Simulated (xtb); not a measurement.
# GFN1-xTB run of C2H6FNSi (SMILES C[SiH]1NC1F)

We compute a geometry optimisation of C2H6FNSi. 

The results are computed with xtb 6.7.1.

7 further runs of the same task are left out: 6 that didn't finish, 1 set aside as unsound or not needed.

### Step 1. Starting point

C2H6FNSi has 11 atoms, charge 0, and is taken as a singlet. As SMILES, `C[SiH]1NC1F`. Geometry: relaxed at GFN2-xTB. The run starts from this shape.

Bond lengths: C1–Si2 1.883 Å, Si2–N3 1.725 Å, Si2–C4 1.883 Å, N3–C4 1.448 Å, C4–F5 1.381 Å, C1–H6 1.085 Å, C1–H7 1.085 Å, C1–H8 1.085 Å, Si2–H9 1.455 Å, N3–H10 1.007 Å, C4–H11 1.087 Å. Some angles: C1–Si2–N3 113.0°, C1–Si2–C4 122.5°, N3–Si2–C4 47.1°, Si2–N3–C4 72.2°, Si2–C4–N3 60.7°, Si2–C4–F5 117.3°, N3–C4–F5 115.4°, C1–Si2–H9 118.2°, N3–Si2–H9 122.1°, C4–Si2–H9 114.9°.

### Step 2. A structure relaxation at GFN1-xTB

Contents of xtb.inp:

```
$chrg 0
$spin 0
$end
```

Contents of mol.coord:

```
$coord
     -1.391140783905      1.141016634049     -2.923633081931  c
      1.005957907922     -0.169999762171     -0.643243875561  si
     -0.322387276861     -2.057080270223      1.660029914178  n
      0.680452582955      0.175196509014      2.882871689423  c
      2.820246165653     -0.204997489999      4.326811421249  f
     -0.698839618148      2.855187201697     -3.810765011137  h
     -1.783485721899     -0.211176894427     -4.414589199738  h
     -3.160434662608      1.572932437094     -1.980829821094  h
      3.579273560870     -0.545488343134     -1.536819770852  h
     -0.072546585924     -3.787596968849      2.410742514446  h
     -0.657095568055      1.232006946950      4.029406323756  h
$end
```

On the command line:

```
xtb -I xtb.inp --opt vtight --gfn1 -- mol.coord | tee run.log
```

Output:

```text
* xtb version 6.7.1
[...]
[WARNING] Please study the warnings concerning your input carefully
-1- prog_main_parseArguments: The use of '--gfn1' is discouraged, please use '--gfn 1' next time
########################################################################
[...]
          :  # basis functions                  38          :
[...]
          :  # electrons                        30          :
[...]
          :  Hamiltonian                  GFN1-xTB          :
[...]
          :  net charge                          0          :
          :  unpaired electrons                  0          :
[...]
   *** convergence criteria satisfied after 10 iterations ***
[...]
   *** GEOMETRY OPTIMIZATION CONVERGED AFTER 20 ITERATIONS ***
[...]
   *** convergence criteria satisfied after 3 iterations ***
[...]
         ::                     SUMMARY                     ::
         :::::::::::::::::::::::::::::::::::::::::::::::::::::
         :: total energy             -17.637621974197 Eh    ::
         :: gradient norm              0.000053460876 Eh/a0 ::
         :: HOMO-LUMO gap              5.314587389186 eV    ::
         ::.................................................::
         :: SCC energy               -17.785833941773 Eh    ::
         :: -> electrostatic           0.038329975113 Eh    ::
         :: repulsion energy           0.151456667470 Eh    ::
         :: dispersion energy         -0.003244699894 Eh    ::
         :: halogen bond corr.         0.000000000000 Eh    ::
         :: add. restraining           0.000000000000 Eh    ::
         :: total charge              -0.000000000000 e     ::
         :::::::::::::::::::::::::::::::::::::::::::::::::::::
[...]
        15        2.0000           -0.4022011             -10.9444 (HOMO)
        16                         -0.2068936              -5.6299 (LUMO)
[...]
     #   Z sym  total        # sym  WBO       # sym  WBO       # sym  WBO
 ---------------------------------------------------------------------------
     1   6 c    3.963 --     2 si   1.045     6 h    0.945     8 h    0.943
                             7 h    0.938
     2  14 si   4.510 --     3 n    1.351     1 c    1.045     4 c    0.954
                             9 h    0.915
     3   7 n    3.259 --     2 si   1.351    10 h    0.911     4 c    0.895
     4   6 c    3.747 --    11 h    0.962     2 si   0.954     3 n    0.895
                             5 f    0.870
     5   9 f    0.999 --     4 c    0.870
     6   1 h    0.999 --     1 c    0.945
     7   1 h    0.998 --     1 c    0.938
     8   1 h    1.001 --     1 c    0.943
     9   1 h    0.997 --     2 si   0.915
    10   1 h    0.953 --     3 n    0.911
[...]
          | TOTAL ENERGY              -17.637621974197 Eh   |
          | GRADIENT NORM               0.000053460876 Eh/α |
          | HOMO-LUMO GAP               5.314587389186 eV   |
           -------------------------------------------------
[...]
```

Standard error:

```text
normal termination of xtb
```

Run time: 0.31 s. Hardware: 1 thread of Intel Xeon at 2.70GHz, shared host.

Steps, from the record of the run:

```csv
step,energy from the first frame kept (eV)
0,0.0000
1,-0.1131
2,-0.1629
3,-0.1799
4,-0.1910
5,-0.1971
6,-0.2031
7,-0.2071
8,-0.2086
9,-0.2092
10,-0.2094
11,-0.2094
12,-0.2095
13,-0.2095
14,-0.2095
15,-0.2095
16,-0.2095
17,-0.2095
18,-0.2095
19,-0.2095
```

After the run. Bond lengths: C1–Si2 1.896 Å, Si2–N3 1.693 Å, Si2–C4 1.865 Å, N3–C4 1.507 Å, C4–F5 1.385 Å, C1–H6 1.095 Å, C1–H7 1.096 Å, C1–H8 1.095 Å, Si2–H9 1.444 Å, N3–H10 1.004 Å, C4–H11 1.095 Å. Some angles: C1–Si2–N3 118.7°, C1–Si2–C4 124.9°, N3–Si2–C4 49.8°, Si2–N3–C4 71.1°, Si2–C4–N3 59.1°, Si2–C4–F5 119.6°, N3–C4–F5 110.6°, C1–Si2–H9 113.4°, N3–Si2–H9 117.9°, C4–Si2–H9 117.5°.

### Step 3. What came out

Level: GFN1-xTB.

| quantity | value |
| --- | --- |
| total energy at the end | -17.63762 Eh |
| dipole moment | 3.21 D |
| HOMO energy | -10.94 eV |
| LUMO energy | -5.63 eV |
| HOMO–LUMO gap | 5.31 eV |
| dispersion energy | -8.52 kJ/mol |

In words: At the final geometry: Bond lengths: C1–Si2 1.896 Å, Si2–N3 1.693 Å, Si2–C4 1.865 Å, N3–C4 1.507 Å, C4–F5 1.385 Å, C1–H6 1.095 Å, C1–H7 1.096 Å, C1–H8 1.095 Å, Si2–H9 1.444 Å, N3–H10 1.004 Å, C4–H11 1.095 Å. Some angles: C1–Si2–N3 118.7°, C1–Si2–C4 124.9°, N3–Si2–C4 49.8°, Si2–N3–C4 71.1°, Si2–C4–N3 59.1°, Si2–C4–F5 119.6°, N3–C4–F5 110.6°, C1–Si2–H9 113.4°, N3–Si2–H9 117.9°, C4–Si2–H9 117.5°. The optimisation took 20 steps and changed the energy by -0.210 eV.
